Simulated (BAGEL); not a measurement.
# ZnHSF (SMILES [F][Zn][SH]) at B3LYP/def2-SVPD (density fitting with qzvpp-jkfit)

Aim: the energy change on altering one bond length of ZnHSF at B3LYP/def2-SVPD (density fitting with qzvpp-jkfit), from 2 runs. 

Program for the calculation: BAGEL 1.2.2.

2 further runs of the same task are left out: 1 that didn't finish, 1 set aside as unsound or not needed.

### 1 The molecule

ZnHSF has 4 atoms, charge 0, and is taken as a singlet. As SMILES, `[F][Zn][SH]`. The coordinates come from a PBE0-D4/def2-TZVP relaxation.

Bond lengths: F1–Zn2 1.747 Å, Zn2–S3 2.141 Å, S3–H4 1.345 Å. Angles: F1–Zn2–S3 179.1°, Zn2–S3–H4 92.7°.

### 2 A single-point energy at B3LYP/def2-SVPD (density fitting with qzvpp-jkfit)

Contents of calc.json:

```json
{ "bagel": [

{
  "title": "molecule",
  "basis": "def2-svpd.json",
  "df_basis": "qzvpp-jkfit",
  "angstrom": true,
  "geometry": [
    { "atom": "F", "xyz": [   -0.398300,    0.262000,    2.366700 ] },
    { "atom": "Zn", "xyz": [   -0.313000,    0.146600,    0.625200 ] },
    { "atom": "S", "xyz": [   -0.240000,    0.017700,   -1.511000 ] },
    { "atom": "H", "xyz": [    1.006900,   -0.486700,   -1.501200 ] }
  ]
},
{ "title": "ks", "xc_func": "b3lyp", "charge": 0 },
{ "title": "print", "file": "orbitals.molden", "orbitals": true }

]}
```

The basis set def2-SVPD is read from a file made from the Basis Set Exchange's data (not shown).

Started as:

```sh
$ BAGEL_NUM_THREADS=1 BAGEL calc.json > calc.out
```

The log of the run:

```text
* using 1 threads per process

  ===============================================================
  ===============================================================

  *** Geometry ***

  { "atom" : "F", "xyz" : [     -0.752678,      0.495108,      4.472415 ] },
  { "atom" : "Zn", "xyz" : [     -0.591484,      0.277034,      1.181457 ] },
  { "atom" : "S", "xyz" : [     -0.453534,      0.033448,     -2.855376 ] },
  { "atom" : "H", "xyz" : [      1.902765,     -0.919730,     -2.836857 ] },

  Number of auxiliary basis functions:      487

  Since a DF basis is specified, we compute 2- and 3-index integrals:
    o Being stored without compression. Storage requirement is 0.033 GB

  Number of basis functions:       92
  Number of electrons      :       56

    * METHOD: MOLECULE                             0.24

  *** Kohn-Sham DFT ***

    * Removing 5605 points whose weight is below 1.00e-10
    * Grid points: 54019

  === Nuclear Repulsion ===
   233.5647255770

       - DIIS with orbital gradients will be used.

  === KS iteration (b3lyp / def2-svpd.json) ===
      0      -2068.59213906          0.11356439           0.27
      1      -2060.31649559          0.17849724           0.25
      2      -1902.21695450          0.10379789           0.25
      3      -2040.74849536          0.12631855           0.25
      4      -2216.85335944          0.14459591           0.25
      5      -2205.78232043          0.17484407           0.25
      6      -2205.73567988          0.17727987           0.25
      7      -2204.51776642          0.16926622           0.25
      8      -1905.48231289          0.11767895           0.24
      9      -2091.71627860          0.22359201           0.25
     10      -2055.42125493          0.15369237           0.25
     11      -2138.74863888          0.26077899           0.25
     12      -2140.67206252          0.25413798           0.25
     13      -2169.02813378          0.23021434           0.25
     14      -1905.04079870          0.10927753           0.25
     15      -2099.53234812          0.19340484           0.25
     16      -2043.38314511          0.13423768           0.25
     17      -2215.16057761          0.15617845           0.25
     18      -2203.25920627          0.16796867           0.25
     19      -2203.20767272          0.17117796           0.25
     20      -1907.48280230          0.15898367           0.25
     21      -2271.94425771          0.08494093           0.25
     22      -2190.98425513          0.17452069           0.25
     23      -2223.64359271          0.14270114           0.25
     24      -2263.61602942          0.18368384           0.25
     25      -2231.44330817          0.25629048           0.24
     26      -2271.33871746          0.08860700           0.24
     27      -2274.30455729          0.06752715           0.24
     28      -2276.47998320          0.04822930           0.25
     29      -2276.61394178          0.04860806           0.25
     30      -2277.72304652          0.00261830           0.24
     31      -2277.72675879          0.00075534           0.25
     32      -2277.72702345          0.00027757           0.25
     33      -2277.72705823          0.00004768           0.25
     34      -2277.72705911          0.00002247           0.25
     35      -2277.72705940          0.00000420           0.25
     36      -2277.72705940          0.00000267           0.25
     37      -2277.72705941          0.00000091           0.25
     38      -2277.72705941          0.00000026           0.25
     39      -2277.72705941          0.00000004           0.25
     40      -2277.72705941          0.00000002           0.25
     41      -2277.72705941          0.00000001           0.25
     42      -2277.72705941          0.00000000           0.25
    * SCF iteration converged.

    * Permanent dipole moment:
           (   -0.275457,     0.138884,     0.590553) a.u.

    * METHOD: KS                                  10.95

    * METHOD: PRINT                                0.02

  ===============================================================
```

Wall time 11 s (1 thread of Arm Neoverse V1, shared host); peak memory 0.28 GiB.

### 3 The distorted shape at the same level

Contents of input.json:

```json
{ "bagel" : [

{
  "title" : "molecule",
  "basis" : "def2-svpd.json",
  "df_basis" : "qzvpp-jkfit",
  "angstrom" : true,
  "geometry" : [
    { "atom" : "F", "xyz" : [   -1.395850,    0.665532,    2.358860 ] },
    { "atom" : "Zn", "xyz" : [   -1.310550,    0.550132,    0.617360 ] },
    { "atom" : "S", "xyz" : [   -1.237550,    0.421232,   -1.518840 ] },
    { "atom" : "H", "xyz" : [    1.006900,   -0.486700,   -1.501200 ] }
  ]
},
{ "title" : "ks", "xc_func" : "b3lyp" },
{ "title" : "print", "file" : "orbitals.molden", "orbitals" : true }

]}
```

The basis set def2-SVPD is read from a file made from the Basis Set Exchange's data (not shown).

Started as:

```sh
$ BAGEL_NUM_THREADS=1 BAGEL input.json > input.out
```

The log of the run:

```text
* using 1 threads per process

  ===============================================================
  ===============================================================

  *** Geometry ***

  { "atom" : "F", "xyz" : [     -2.637774,      1.257673,      4.457599 ] },
  { "atom" : "Zn", "xyz" : [     -2.476581,      1.039599,      1.166641 ] },
  { "atom" : "S", "xyz" : [     -2.338631,      0.796013,     -2.870192 ] },
  { "atom" : "H", "xyz" : [      1.902765,     -0.919730,     -2.836857 ] },

  Number of auxiliary basis functions:      487

  Since a DF basis is specified, we compute 2- and 3-index integrals:
    o Being stored without compression. Storage requirement is 0.033 GB

  Number of basis functions:       92
  Number of electrons      :       56

    * METHOD: MOLECULE                             0.24

  *** Kohn-Sham DFT ***

    * Removing 5047 points whose weight is below 1.00e-10
    * Grid points: 54577

  === Nuclear Repulsion ===
   229.2955107954

       - DIIS with orbital gradients will be used.

  === KS iteration (b3lyp / def2-svpd.json) ===
      0      -2069.20762043          0.11225359           0.26
      1      -2062.17677664          0.16983800           0.25
      2      -1904.56321134          0.09734883           0.25
      3      -2043.41069844          0.11773822           0.25
      4      -2217.24997955          0.14026897           0.25
      5      -2207.65455396          0.16459336           0.25
      6      -2207.80386292          0.17022483           0.25
      7      -2206.05032409          0.16056282           0.25
      8      -1907.49814168          0.12254879           0.25
      9      -2101.00826124          0.22011869           0.25
     10      -2105.33197332          0.20793997           0.25
     11      -2056.10591798          0.14405368           0.25
     12      -2220.29360401          0.13254785           0.25
     13      -2202.75046803          0.14958218           0.25
     14      -2011.43197798          0.16486014           0.25
     15      -2271.69646917          0.08131137           0.25
     16      -2271.41942083          0.10184274           0.25
     17      -2277.19078846          0.02470812           0.25
     18      -2273.34645962          0.09372235           0.25
     19      -2277.21341030          0.02440620           0.25
     20      -2277.54050775          0.00918470           0.25
     21      -2277.56969994          0.00645839           0.25
     22      -2277.60105219          0.00050209           0.25
     23      -2277.60115673          0.00034645           0.25
     24      -2277.60123755          0.00004589           0.25
     25      -2277.60123836          0.00003661           0.26
     26      -2277.60123918          0.00000372           0.25
     27      -2277.60123918          0.00000098           0.25
     28      -2277.60123918          0.00000069           0.25
     29      -2277.60123918          0.00000045           0.25
     30      -2277.60123918          0.00000005           0.25
     31      -2277.60123918          0.00000004           0.25
     32      -2277.60123918          0.00000002           0.25
     33      -2277.60123918          0.00000001           0.25
    * SCF iteration converged.

    * Permanent dipole moment:
           (   -0.241875,     0.125829,     0.602423) a.u.

    * METHOD: KS                                   8.74

    * METHOD: PRINT                                0.02

  ===============================================================
```

Run time: 9.3 s. Hardware: 1 thread of Arm Neoverse V1, shared host; peak memory 0.29 GiB.

### 4 Results

Level: B3LYP/def2-SVPD (density fitting with qzvpp-jkfit).

```
                                                         quantity           value
                                        first shape: total energy  -2277.72706 Eh
                                       first shape: dipole moment          1.69 D
                                         first shape: HOMO energy        -7.65 eV
                                         first shape: LUMO energy        -1.86 eV
                                       first shape: HOMO–LUMO gap         5.79 eV
                                    distorted shape: total energy  -2277.60124 Eh
                                   distorted shape: dipole moment          1.68 D
                                     distorted shape: HOMO energy        -7.68 eV
                                     distorted shape: LUMO energy        -5.10 eV
                                   distorted shape: HOMO–LUMO gap         2.58 eV
energy change with the S3–H4 bond stretched from 1.345 to 2.421 Å        3.424 eV
```

In words: One bond (distorted shape) is far stretched, which a spin-restricted single reference describes badly; a broken-symmetry solution may lie lower. With the S3–H4 bond stretched from 1.345 to 2.421 Å the energy rises by 3.42 eV (79 kcal/mol). The first shape isn't relaxed at this level, so the change isn't measured from a minimum. A restricted reference can't describe the breaking bond well at this length.
